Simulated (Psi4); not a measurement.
**HF/3-21G run of CH5BN2 (SMILES NC1BN1)**

Aim: the energy change on altering one bond length of CH5BN2 at HF/3-21G, from 2 runs. 

The calculation is run with Psi4 1.11.

2 further runs of the same task are left out: 2 that didn't finish. Runs told in other sessions of the task aren't counted.

### 1 The molecule

CH5BN2 has 9 atoms, charge 0, and is taken as a singlet. SMILES: `NC1BN1`. The shape is that of a PBE0-D4/def2-TZVP optimisation. This is one conformer, not always the lowest.

Bond lengths: N1–C2 1.431 Å, C2–B3 1.561 Å, C2–N4 1.467 Å, B3–N4 1.341 Å, N1–H5 1.010 Å, N1–H6 1.010 Å, C2–H7 1.092 Å, B3–H8 1.184 Å, N4–H9 1.004 Å. Some angles: N1–C2–B3 121.1°, N1–C2–N4 117.3°, B3–C2–N4 52.5°, C2–B3–N4 60.2°, C2–N4–B3 67.4°, N1–C2–H7 115.1°, B3–C2–H7 121.0°, N4–C2–H7 113.6°, C2–N1–H5 112.4°, C2–N1–H6 112.7°.

### 2 Energy and gradient at HF/3-21G

job.dat

```
memory 2200 MB

molecule geom {
  0 1
  N
  C 1 1.431465
  B 2 1.560899 1 121.14361
  N 3 1.341366 2 60.15119 1 102.25478
  H 1 1.009819 2 112.44766 4 121.88666
  H 1 1.010229 5 108.53045 2 -125.36534
  H 2 1.091739 1 115.08833 5 -100.3457
  H 3 1.184465 4 144.91064 2 176.40044
  H 4 1.003753 3 156.37523 8 11.59516
  symmetry c1
  no_reorient
  no_com
}

set {
  basis 3-21G
  puream true
  e_convergence 1e-09
  d_convergence 1e-08
  scf_type pk
}

gradient("scf")
```

The run is started by

```sh
$ psi4 -i job.dat -o job.out -n 1
```

job.out:

```text
[...]
  Running in c1 symmetry.
[...]
  Nuclear repulsion =  109.448329653300206
[...]
  Multiplicity = 1
[...]
  Nalpha       = 15
  Nbeta        = 15
[...]
    Number of basis functions: 46
[...]
   @RHF iter   1:  -173.27298214321388   -5.59600e-01   7.78402e-03 DIIS/ADIIS
[...]
   @RHF iter  12:  -173.33850499925609   -5.40012e-13   3.03873e-09 DIIS
[...]
    Orbital Energies [Eh]
    ---------------------
    Doubly Occupied:
       1A    -15.477157     2A    -15.447892     3A    -11.210650
       4A     -7.567499     5A     -1.240121     6A     -1.136571
       7A     -0.844426     8A     -0.736989     9A     -0.649693
      10A     -0.619854    11A     -0.600098    12A     -0.506407
      13A     -0.418593    14A     -0.394590    15A     -0.366388
[...]
  @RHF Final Energy:  -173.33850499925609
   => Energetics <=
    Nuclear Repulsion Energy =            109.4483296533002061
    One-Electron Energy =                -451.1398128581241735
    Two-Electron Energy =                 168.3529782055678652
    Total Energy =                       -173.3385049992560880
[...]
 Multipole Moments:
 ------------------------------------------------------------------------------------
     Multipole            Electronic (a.u.)      Nuclear  (a.u.)        Total (a.u.)
 ------------------------------------------------------------------------------------
 L = 1.  Multiply by 2.5417464519 to convert [e a0] to [Debye]
 Dipole X            :          0.4469596           -0.5549484           -0.1079888
 Dipole Y            :         -1.1931915            1.6361283            0.4429368
 Dipole Z            :          1.7217564           -1.7305423           -0.0087860
 Magnitude           :                                                    0.4559954
[...]
  -Total Gradient:
     Atom            X                  Y                   Z
    ------   -----------------  -----------------  -----------------
       1        0.015236731354    -0.008798436201     0.012152054615
       2        0.011554064052    -0.020014532111    -0.003891503464
       3        0.013825975257     0.024957733686    -0.008658020704
       4       -0.038102954415    -0.006915852044    -0.006164267170
       5       -0.005260666343     0.001953968986     0.000380241501
       6       -0.005491643435     0.004305477877     0.001209656477
       7       -0.001857690719     0.006577690114     0.003678005144
       8       -0.001008280989    -0.005360704348     0.002073222107
       9        0.011104465237     0.003294654041    -0.000779388506
[...]
```

Wall time 2.5 s (1 thread of Intel Xeon Platinum 8124M at 3.00GHz (Skylake/Cascade Lake), shared host); peak memory 0.19 GiB.

### 3 The distorted shape: a single-point energy at HF/3-21G

ch5bn2.py

```python
import psi4

psi4.set_memory(2200000000)
psi4.set_num_threads(1)
psi4.core.set_output_file('ch5bn2.out', False)

m = psi4.geometry("""
N
C 1 1.431465
B 2 1.560899 1 121.14361
N 3 1.341366 2 60.15119 1 102.25478
H 1 1.009819 2 112.44766 4 121.88666
H 1 1.3133 5 108.53043 2 -125.36534
H 2 1.091739 1 115.08833 5 -100.3457
H 3 1.184465 4 144.91064 2 176.40044
H 4 1.003753 3 156.37523 8 11.59516
symmetry c1
""")

psi4.set_options(dict(basis='3-21G', puream=True, e_convergence=1e-09, d_convergence=1e-08, scf_type='pk'))

energy_value, wavefunction = psi4.energy("hf", molecule=m, return_wfn=True)
psi4.oeprop(wavefunction, "QUADRUPOLE", "WIBERG_LOWDIN_INDICES", "MAYER_INDICES", title="HF")
print('E =', round(energy_value, 9))
```

The run is started by

```sh
$ python ch5bn2.py
```

ch5bn2.out:

```text
[...]
  Running in c1 symmetry.
[...]
  Nuclear repulsion =  108.231887127940553
[...]
  Multiplicity = 1
[...]
  Nalpha       = 15
  Nbeta        = 15
[...]
    Number of basis functions: 46
[...]
   @RHF iter   1:  -173.21889602747621   -7.24327e-01   7.78886e-03 DIIS/ADIIS
[...]
   @RHF iter  12:  -173.29298206888336   -2.92744e-12   6.95635e-09 DIIS
[...]
    Orbital Energies [Eh]
    ---------------------
    Doubly Occupied:
       1A    -15.480283     2A    -15.476315     3A    -11.213813
       4A     -7.570771     5A     -1.240179     6A     -1.113625
       7A     -0.839852     8A     -0.738273     9A     -0.626762
      10A     -0.604182    11A     -0.575555    12A     -0.507317
      13A     -0.411274    14A     -0.393113    15A     -0.366748
[...]
  @RHF Final Energy:  -173.29298206888336
   => Energetics <=
    Nuclear Repulsion Energy =            108.2318871279405528
    One-Electron Energy =                -448.7336118928204769
    Two-Electron Energy =                 167.2087426959965342
    Total Energy =                       -173.2929820688833615
[...]
 Multipole Moments:
 ------------------------------------------------------------------------------------
     Multipole            Electronic (a.u.)      Nuclear  (a.u.)        Total (a.u.)
 ------------------------------------------------------------------------------------
 L = 1.  Multiply by 2.5417464519 to convert [e a0] to [Debye]
 Dipole X            :          0.4210370           -0.5371189           -0.1160818
 Dipole Y            :         -1.4891960            1.8788523            0.3896563
 Dipole Z            :          1.8941177           -1.8323315            0.0617862
 Magnitude           :                                                    0.4112476
 L = 2.  Multiply by 1.3450342976 to convert [e a0^2] to [Debye ang]
 Quadrupole XX       :        -59.7066785           43.3550392          -16.3516394
 Quadrupole XY       :          4.6392235           -4.6216140            0.0176095
[...]
```

Standard output:

```text
E = -173.292982069
```

Wall time 2.2 s (1 thread of Intel Xeon Platinum 8124M at 3.00GHz (Skylake/Cascade Lake), shared host); peak memory 0.19 GiB.

### 4 Summary of results

At HF/3-21G:

```
                                                         quantity          value
                                        first shape: total energy  -173.33850 Eh
                                       first shape: dipole moment         1.16 D
                                         first shape: HOMO energy       -9.97 eV
                                         first shape: LUMO energy        4.76 eV
                                       first shape: HOMO–LUMO gap       14.73 eV
                            first shape: largest force on an atom     2.016 eV/Å
                                    distorted shape: total energy  -173.29298 Eh
                                   distorted shape: dipole moment         1.05 D
                                     distorted shape: HOMO energy       -9.98 eV
                                     distorted shape: LUMO energy        4.53 eV
                                   distorted shape: HOMO–LUMO gap       14.51 eV
energy change with the N1–H6 bond stretched from 1.010 to 1.313 Å       1.239 eV
```

**Reading.** With the N1–H6 bond stretched from 1.010 to 1.313 Å the energy rises by 1.24 eV (120 kJ/mol). The first shape isn't relaxed at this level, so the change isn't measured from a minimum. The largest force (first shape) is 2.02 eV/Å: the shape isn't a stationary point for this species at this level.
